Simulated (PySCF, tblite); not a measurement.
# C3H3NS: metal-cation adducts, NMR shifts

Aim: compute the metal-cation adducts, NMR shifts of C3H3NS (`c1cnsc1`).

Programs: tblite 0.8.0 and PySCF 2.14.0, with routines of our own; each step states its level. All values are computed. Atoms count from 0.

### Step 1. The starting structure

8 atoms, charge 0, multiplicity 1; geometry from: start built from the parent or by distance geometry.

### Step 2. Optimising the geometry with GFN2-xTB

Job settings and geometry (Å):

```
{"job": {"kind": "relax", "xc": "GFN2-xTB", "basis": "xTB"}, "charge": 0, "multiplicity": 1}
C     -0.328800    -0.532300    -0.091600
C      0.962600    -0.425100     0.097100
N      1.559000     0.740400     0.285700
S      0.301700     1.826100     0.142100
C     -1.096400     0.593900    -0.116500
H     -0.855400    -1.528400    -0.235300
H      1.622300    -1.350500     0.148500
H     -2.147000     0.694800    -0.279200
```

Run with:

```console
OMP_NUM_THREADS=1 python redox_run.py task.json out
```

The driver reads the jobs from task.json and runs them one after another.

The log of the run:

```text
step      E/eV     max force
  0    -382.52373    6.714
  1    -383.05868    2.789
  2    -383.24064    1.415
  3    -383.40499    1.532
  4    -383.45088    0.834
  5    -383.48601    0.481
  6    -383.49762    0.434
  7    -383.51557    0.292
  8    -383.52044    0.188
  9    -383.52258    0.120
 10    -383.52370    0.123
 11    -383.52447    0.070
 12    -383.52467    0.024
 13    -383.52469    0.011
 14    -383.52470    0.008
```

Relaxation path:

| step | energy from step 0 (eV) | largest force (eV/Å) |
| --- | --- | --- |
| 0 | 0.0000 | 6.7137 |
| 1 | -0.5349 | 2.7894 |
| 2 | -0.7169 | 1.4148 |
| 3 | -0.8813 | 1.5323 |
| 4 | -0.9271 | 0.8335 |
| 5 | -0.9623 | 0.4809 |
| 6 | -0.9739 | 0.4342 |
| 7 | -0.9918 | 0.2917 |
| 8 | -0.9967 | 0.1879 |
| 9 | -0.9989 | 0.1200 |
| 10 | -1.0000 | 0.1235 |
| 11 | -1.0007 | 0.0704 |
| 12 | -1.0009 | 0.0242 |
| 13 | -1.0010 | 0.0112 |
| 14 | -1.0010 | 0.0083 |

Distances of close pairs at the start and the end, largest changes first:

| bond | before (Å) | after (Å) | change (Å) |
| --- | --- | --- | --- |
| S3–C4 | 1.881 | 1.713 | -0.168 |
| C0–C1 | 1.310 | 1.410 | +0.100 |
| C0–H5 | 1.136 | 1.074 | -0.062 |
| C1–H6 | 1.138 | 1.076 | -0.061 |
| N2–S3 | 1.667 | 1.629 | -0.039 |
| C1–N2 | 1.323 | 1.305 | -0.017 |
| C4–H7 | 1.068 | 1.071 | +0.003 |
| C0–C4 | 1.363 | 1.364 | +0.001 |

The final coordinates are the input of the step that follows.

### Step 3. Infrared spectrum with GFN2-xTB

Job settings and geometry (Å):

```
{"job": {"kind": "ir", "xc": "GFN2-xTB", "basis": "xTB"}, "charge": 0, "multiplicity": 1}
C     -0.390537    -0.632221    -0.105905
C      0.994393    -0.481394     0.109065
N      1.420633     0.744206     0.251773
S      0.191532     1.807130     0.138828
C     -0.990082     0.592938    -0.114607
H     -0.893892    -1.570804    -0.241851
H      1.708127    -1.285330     0.163570
H     -2.022059     0.844300    -0.250002
```

The log of the run:

```text
mode    cm-1     km/mol
  1     439.7      5.52
  2     563.1      4.90
  3     627.9      4.01
  4     759.1     15.40
  5     765.4     17.26
  6     827.1      3.73
  7     832.9     38.47
  8     856.1      0.01
  9     861.4     14.41
 10    1051.7      2.01
 11    1068.9      6.48
 12    1178.7      1.30
 13    1315.9      3.60
 14    1399.4     35.66
 15    1514.8     18.37
 16    3118.4     14.16
 17    3146.3     15.86
 18    3176.1      5.74
ZPE 140.579  H(298)-E 153.501  G(298)-E 69.323 kJ/mol  S 282.33 J/(mol K)
```

Which atoms move in the most intense modes:

| cm⁻¹ | km/mol | atoms |
| --- | --- | --- |
| 759 | 15.4 | H7 69 %, C4 12 % |
| 765 | 17.3 | S3 28 %, C1 18 %, N2 16 %, C4 15 % |
| 833 | 38.5 | N2 53 %, C4 21 %, S3 12 % |
| 861 | 14.4 | C4 31 %, H7 15 %, C0 15 %, C1 15 % |
| 1399 | 35.7 | C0 37 %, C1 29 %, C4 17 %, N2 13 % |
| 1515 | 18.4 | C1 33 %, C0 23 %, C4 20 %, N2 18 % |
| 3118 | 14.2 | H6 90 % |
| 3146 | 15.9 | H5 86 % |

### Step 4. Relaxing the molecule at PBE0-D3(BJ)/def2-SVP

Settings changed since step 3:

```diff
@@ -1,2 +1,2 @@
-{"job": {"kind": "ir", "xc": "GFN2-xTB", "basis": "xTB"}, "charge": 0, "multiplicity": 1}
+{"job": {"xc": "PBE0", "basis": "def2-SVP", "d3": "d3bj", "grid": 1, "kind": "geom"}, "charge": 0, "multiplicity": 1}
 C     -0.390537    -0.632221    -0.105905
```

The log of the run:

```text
step   0  E = -568.46072774  max force = 0.021265
step   1  E = -568.46234804  max force = 0.002842
step   2  E = -568.46236615  max force = 0.000149
step   3  E = -568.46236767  max force = 0.000280
optimisation converged
```

Wall time 20 s (1 thread of Intel Xeon Platinum 8259CL at 2.50GHz, shared host).

Step by step:

| step | energy from step 0 (eV) | largest force component (eV/Å) |
| --- | --- | --- |
| 0 | 0.0000 | 1.0935 |
| 1 | -0.0441 | 0.1461 |
| 2 | -0.0446 | 0.0077 |
| 3 | -0.0446 | 0.0144 |

Distances of close pairs at the start and the end, largest changes first:

| bond | before (Å) | after (Å) | change (Å) |
| --- | --- | --- | --- |
| N2–S3 | 1.629 | 1.655 | +0.026 |
| C4–H7 | 1.071 | 1.090 | +0.019 |
| C1–H6 | 1.076 | 1.094 | +0.018 |
| C0–H5 | 1.074 | 1.090 | +0.016 |
| C0–C1 | 1.410 | 1.423 | +0.013 |
| C0–C4 | 1.364 | 1.372 | +0.008 |
| C1–N2 | 1.305 | 1.313 | +0.008 |
| S3–C4 | 1.713 | 1.709 | -0.005 |

The end geometry stands in the next job.

| at the end point | value |
| --- | --- |
| point group (found at 0.08 Å tolerance) | Cs |
| rotational constants (GHz, main isotopes) | 8.279, 5.819, 3.417 |
| dipole moment (D) | 2.44 |

### Step 5. Single point (C₃H₃NS): PBE0-D3(BJ)/def2-TZVP

Geometry: PBE0-D3(BJ)/def2-SVP.

Job settings and geometry (Å):

```
{"job": {"kind": "sp", "xc": "PBE0", "basis": "def2-TZVP", "d3": "d3bj", "grid": 2}, "charge": 0, "multiplicity": 1}
C     -0.397356    -0.625140    -0.093449
C      1.004740    -0.482199     0.103772
N      1.461297     0.742446     0.229999
S      0.201372     1.809254     0.116173
C     -0.994708     0.610037    -0.108383
H     -0.920784    -1.573137    -0.215814
H      1.715425    -1.312437     0.155970
H     -2.049852     0.849949    -0.239660
```

The log of the run:

```text
coarse grid: 7808 points
cycle   1  E = -568.7800133866  dE =  8.711e-01  |g| = 3.054e-01  |ddm| = 2.508e+00
cycle   2  E = -568.7565084019  dE =  2.350e-02  |g| = 4.344e-01  |ddm| = 5.924e-01
cycle   3  E = -568.8008010836  dE = -4.429e-02  |g| = 9.678e-02  |ddm| = 3.936e-01
cycle   4  E = -568.8026199438  dE = -1.819e-03  |g| = 4.550e-02  |ddm| = 9.202e-02
cycle   5  E = -568.8031164073  dE = -4.965e-04  |g| = 1.248e-02  |ddm| = 4.126e-02
cycle   6  E = -568.8031549214  dE = -3.851e-05  |g| = 5.750e-03  |ddm| = 1.642e-02
cycle   7  E = -568.8031625718  dE = -7.650e-06  |g| = 1.200e-03  |ddm| = 4.243e-03
final grid: 72480 points
cycle   8  E = -568.7950169139  dE = -2.418e-05  |g| = 9.383e-03  |ddm| = 3.660e-02
cycle   9  E = -568.7949900912  dE =  2.682e-05  |g| = 1.374e-02  |ddm| = 1.623e-02
cycle  10  E = -568.7950344081  dE = -4.432e-05  |g| = 1.448e-03  |ddm| = 1.148e-02
cycle  11  E = -568.7950348871  dE = -4.791e-07  |g| = 6.807e-04  |ddm| = 1.552e-03
cycle  12  E = -568.7950350054  dE = -1.183e-07  |g| = 1.139e-04  |ddm| = 5.155e-04
cycle  13  E = -568.7950350074  dE = -1.994e-09  |g| = 7.974e-05  |ddm| = 1.357e-04
converged SCF energy = -568.7950350074
```

Wall time 8 s (1 thread of Intel Xeon Platinum 8259CL at 2.50GHz, shared host); peak memory 0.62 GiB.

### Step 6. Relaxing the molecule with GFN2-xTB

This step treats C₃H₃AgNS+, `c1cnsc1.[Ag+]`.

Job settings and geometry (Å):

```
{"job": {"kind": "relax", "xc": "GFN2-xTB", "basis": "xTB"}, "charge": 1, "multiplicity": 1}
C     -0.381100    -0.631300    -0.098700
C      0.994000    -0.473500     0.080800
N      1.478700     0.734800     0.233200
S      0.198900     1.823900     0.095600
C     -0.997900     0.606200    -0.097000
H     -0.931800    -1.574900    -0.224600
H      1.715800    -1.306600     0.145000
H     -2.038400     0.859000    -0.234600
Ag     3.499400     1.712300     0.498100
```

The log of the run:

```text
step      E/eV     max force
  0    -478.23752    2.100
  1    -478.29216    0.829
  2    -478.31387    0.402
  3    -478.33138    0.325
  4    -478.33463    0.299
  5    -478.34277    0.175
  6    -478.34556    0.140
  7    -478.34764    0.120
  8    -478.34890    0.110
  9    -478.35026    0.126
 10    -478.35163    0.164
 11    -478.35320    0.146
 12    -478.35496    0.124
 13    -478.35726    0.142
 14    -478.35995    0.159
 15    -478.36245    0.151
 16    -478.36409    0.093
 17    -478.36478    0.065
 18    -478.36502    0.050
 19    -478.36514    0.039
 20    -478.36524    0.034
 21    -478.36534    0.031
 22    -478.36541    0.022
 23    -478.36543    0.013
 24    -478.36544    0.007
```

Relaxation path:

| step | energy from step 0 (eV) | largest force (eV/Å) |
| --- | --- | --- |
| 0 | 0.0000 | 2.1003 |
| 1 | -0.0546 | 0.8288 |
| 2 | -0.0763 | 0.4020 |
| 3 | -0.0939 | 0.3254 |
| 4 | -0.0971 | 0.2986 |
| 5 | -0.1052 | 0.1755 |
| 6 | -0.1080 | 0.1399 |
| 7 | -0.1101 | 0.1205 |
| 8 | -0.1114 | 0.1104 |
| 9 | -0.1127 | 0.1265 |
| 10 | -0.1141 | 0.1642 |
| 11 | -0.1157 | 0.1462 |
| 12 | -0.1174 | 0.1240 |
| 13 | -0.1197 | 0.1416 |
| 14 | -0.1224 | 0.1591 |
| 15 | -0.1249 | 0.1505 |
| 16 | -0.1266 | 0.0935 |
| 17 | -0.1273 | 0.0652 |
| 18 | -0.1275 | 0.0503 |
| 19 | -0.1276 | 0.0391 |
| 20 | -0.1277 | 0.0341 |
| 21 | -0.1278 | 0.0305 |
| 22 | -0.1279 | 0.0223 |
| 23 | -0.1279 | 0.0129 |
| 24 | -0.1279 | 0.0071 |

Distances of close pairs at the start and the end, largest changes first:

| bond | before (Å) | after (Å) | change (Å) |
| --- | --- | --- | --- |
| N2–Ag8 | 2.260 | 2.206 | -0.055 |
| S3–C4 | 1.718 | 1.692 | -0.026 |
| C0–H5 | 1.100 | 1.074 | -0.026 |
| C1–H6 | 1.104 | 1.080 | -0.024 |
| C1–N2 | 1.311 | 1.332 | +0.022 |
| N2–S3 | 1.686 | 1.668 | -0.018 |
| C0–C4 | 1.383 | 1.372 | -0.011 |
| C4–H7 | 1.080 | 1.072 | -0.007 |

The end geometry stands in the next job.

### Step 7. Vibrational analysis with GFN2-xTB

Job settings and geometry (Å):

```
{"job": {"kind": "ir", "xc": "GFN2-xTB", "basis": "xTB"}, "charge": 1, "multiplicity": 1}
C     -0.356644    -0.606397    -0.091685
C      1.013695    -0.435894     0.091963
N      1.411682     0.830214     0.209386
S      0.111348     1.868825     0.097433
C     -0.996397     0.606625    -0.110242
H     -0.842593    -1.557517    -0.202681
H      1.739402    -1.233656     0.143128
H     -2.043592     0.800857    -0.236025
Ag     3.500790     1.476822     0.496295
```

The log of the run:

```text
mode    cm-1     km/mol
  1      84.1      9.15
  2      92.1      3.51
  3     170.6      2.36
  4     433.1     13.34
  5     550.4      8.75
  6     619.9      4.83
  7     734.2     45.96
  8     770.3     36.77
  9     832.9      0.85
 10     840.4     23.29
 11     857.9      4.75
 12     872.9     25.96
 13    1049.2      5.91
 14    1082.6      1.49
 15    1159.3      8.42
 16    1283.0     31.80
 17    1395.5     67.20
 18    1463.8     12.59
 19    3071.1      2.67
 20    3153.3      8.49
 21    3167.6     22.34
ZPE 141.662  H(298)-E 160.216  G(298)-E 56.962 kJ/mol  S 346.31 J/(mol K)
```

Which atoms move in the most intense modes:

| cm⁻¹ | km/mol | atoms |
| --- | --- | --- |
| 433 | 13.3 | N2 35 %, C4 27 %, S3 16 % |
| 734 | 46.0 | N2 31 %, S3 23 %, C0 18 %, C1 14 % |
| 770 | 36.8 | H7 52 %, H6 19 %, H5 14 %, C4 10 % |
| 840 | 23.3 | N2 43 %, C4 22 % |
| 873 | 26.0 | C4 37 %, H7 16 %, S3 13 %, N2 12 % |
| 1283 | 31.8 | N2 29 %, C1 26 %, C4 19 %, C0 14 % |
| 1396 | 67.2 | C0 48 %, C1 36 % |
| 3168 | 22.3 | H7 76 %, H5 15 % |

### Step 8. Relaxing the molecule at PBE0-D3(BJ)/def2-SVP

This step treats C₃H₃AgNS+, `c1cnsc1.[Ag+]`.

Settings changed since step 7:

```diff
@@ -1,2 +1,2 @@
-{"job": {"kind": "ir", "xc": "GFN2-xTB", "basis": "xTB"}, "charge": 1, "multiplicity": 1}
+{"job": {"xc": "PBE0", "basis": "def2-SVP", "d3": "d3bj", "grid": 1, "kind": "geom"}, "charge": 1, "multiplicity": 1}
 C     -0.356644    -0.606397    -0.091685
```

The log of the run:

```text
step   0  E = -715.19513604  max force = 0.014001
step   1  E = -715.19589372  max force = 0.004734
step   2  E = -715.19621657  max force = 0.004736
step   3  E = -715.19646649  max force = 0.005006
step   4  E = -715.19637112  max force = 0.005679
step   5  E = -715.19661915  max force = 0.001051
step   6  E = -715.19661810  max force = 0.001427
step   7  E = -715.19662744  max force = 0.000215
optimisation converged
```

Run time: 86 s. Hardware: 1 thread of Intel Xeon Platinum 8259CL at 2.50GHz, shared host; peak memory 0.52 GiB.

Along the way: (the energy doesn't fall at every step)

| step | energy from step 0 (eV) | largest force component (eV/Å) |
| --- | --- | --- |
| 0 | 0.0000 | 0.7200 |
| 1 | -0.0206 | 0.2434 |
| 2 | -0.0294 | 0.2435 |
| 3 | -0.0362 | 0.2574 |
| 4 | -0.0336 | 0.2920 |
| 5 | -0.0404 | 0.0540 |
| 6 | -0.0403 | 0.0734 |
| 7 | -0.0406 | 0.0111 |

Close pairs (by a distance rule), those that changed most:

| bond | before (Å) | after (Å) | change (Å) |
| --- | --- | --- | --- |
| N2–Ag8 | 2.206 | 2.143 | -0.063 |
| C4–H7 | 1.072 | 1.092 | +0.019 |
| C0–H5 | 1.074 | 1.090 | +0.016 |
| C0–C1 | 1.393 | 1.408 | +0.015 |
| C1–H6 | 1.080 | 1.093 | +0.013 |
| N2–S3 | 1.668 | 1.675 | +0.007 |
| C1–N2 | 1.332 | 1.327 | -0.005 |
| C0–C4 | 1.372 | 1.375 | +0.004 |

The end geometry stands in the next job.

| at the end point | value |
| --- | --- |
| point group (found at 0.08 Å tolerance) | Cs |
| rotational constants (GHz, main isotopes) | 5.714, 0.865, 0.751 |

### Step 9. Single point (C₃H₃AgNS+): PBE0-D3(BJ)/def2-TZVP

Geometry: PBE0-D3(BJ)/def2-SVP.

Job settings and geometry (Å):

```
{"job": {"kind": "sp", "xc": "PBE0", "basis": "def2-TZVP", "d3": "d3bj", "grid": 2}, "charge": 1, "multiplicity": 1}
C     -0.318162    -0.647617    -0.088080
C      1.059117    -0.418843     0.097254
N      1.405339     0.857874     0.204983
S      0.059939     1.848010     0.084682
C     -1.003281     0.544313    -0.114721
H     -0.776116    -1.630574    -0.195326
H      1.824665    -1.196246     0.154912
H     -2.075486     0.705894    -0.242015
Ag     3.360960     1.684568     0.493704
```

The log of the run:

```text
coarse grid: 42600 points
cycle   1  E = -712.5701840197  dE = -6.669e+00  |g| = 3.624e+00  |ddm| = 8.820e+00
cycle   2  E = -671.2707022575  dE =  4.130e+01  |g| = 8.771e+00  |ddm| = 3.492e+01
cycle   3  E = -713.8311663637  dE = -4.256e+01  |g| = 1.814e+00  |ddm| = 3.461e+01
cycle   4  E = -712.4758866089  dE =  1.355e+00  |g| = 2.689e+00  |ddm| = 5.397e+00
cycle   5  E = -715.5115665081  dE = -3.036e+00  |g| = 4.370e-01  |ddm| = 2.262e+00
cycle   6  E = -715.5290759975  dE = -1.751e-02  |g| = 3.358e-01  |ddm| = 6.254e-01
cycle   7  E = -715.5549778055  dE = -2.590e-02  |g| = 1.210e-01  |ddm| = 2.730e-01
cycle   8  E = -715.5575445800  dE = -2.567e-03  |g| = 6.474e-02  |ddm| = 1.192e-01
cycle   9  E = -715.5585056695  dE = -9.611e-04  |g| = 2.338e-02  |ddm| = 4.715e-02
cycle  10  E = -715.5586114788  dE = -1.058e-04  |g| = 1.428e-02  |ddm| = 2.609e-02
cycle  11  E = -715.5586650933  dE = -5.361e-05  |g| = 3.352e-03  |ddm| = 1.214e-02
cycle  12  E = -715.5586678593  dE = -2.766e-06  |g| = 1.113e-03  |ddm| = 4.192e-03
final grid: 86920 points
cycle  13  E = -715.5586968979  dE =  4.611e-07  |g| = 1.823e-03  |ddm| = 2.584e-03
cycle  14  E = -715.5586952386  dE =  1.659e-06  |g| = 3.148e-03  |ddm| = 3.476e-03
cycle  15  E = -715.5586976707  dE = -2.432e-06  |g| = 3.374e-04  |ddm| = 2.290e-03
cycle  16  E = -715.5586976976  dE = -2.686e-08  |g| = 4.488e-05  |ddm| = 2.174e-04
cycle  17  E = -715.5586976981  dE = -4.804e-10  |g| = 1.278e-05  |ddm| = 3.613e-05
converged SCF energy = -715.5586976981
```

Run time: 24 s. Hardware: 1 thread of Intel Xeon Platinum 8259CL at 2.50GHz, shared host; peak memory 0.74 GiB.

(Continued in part 2 of 4.)
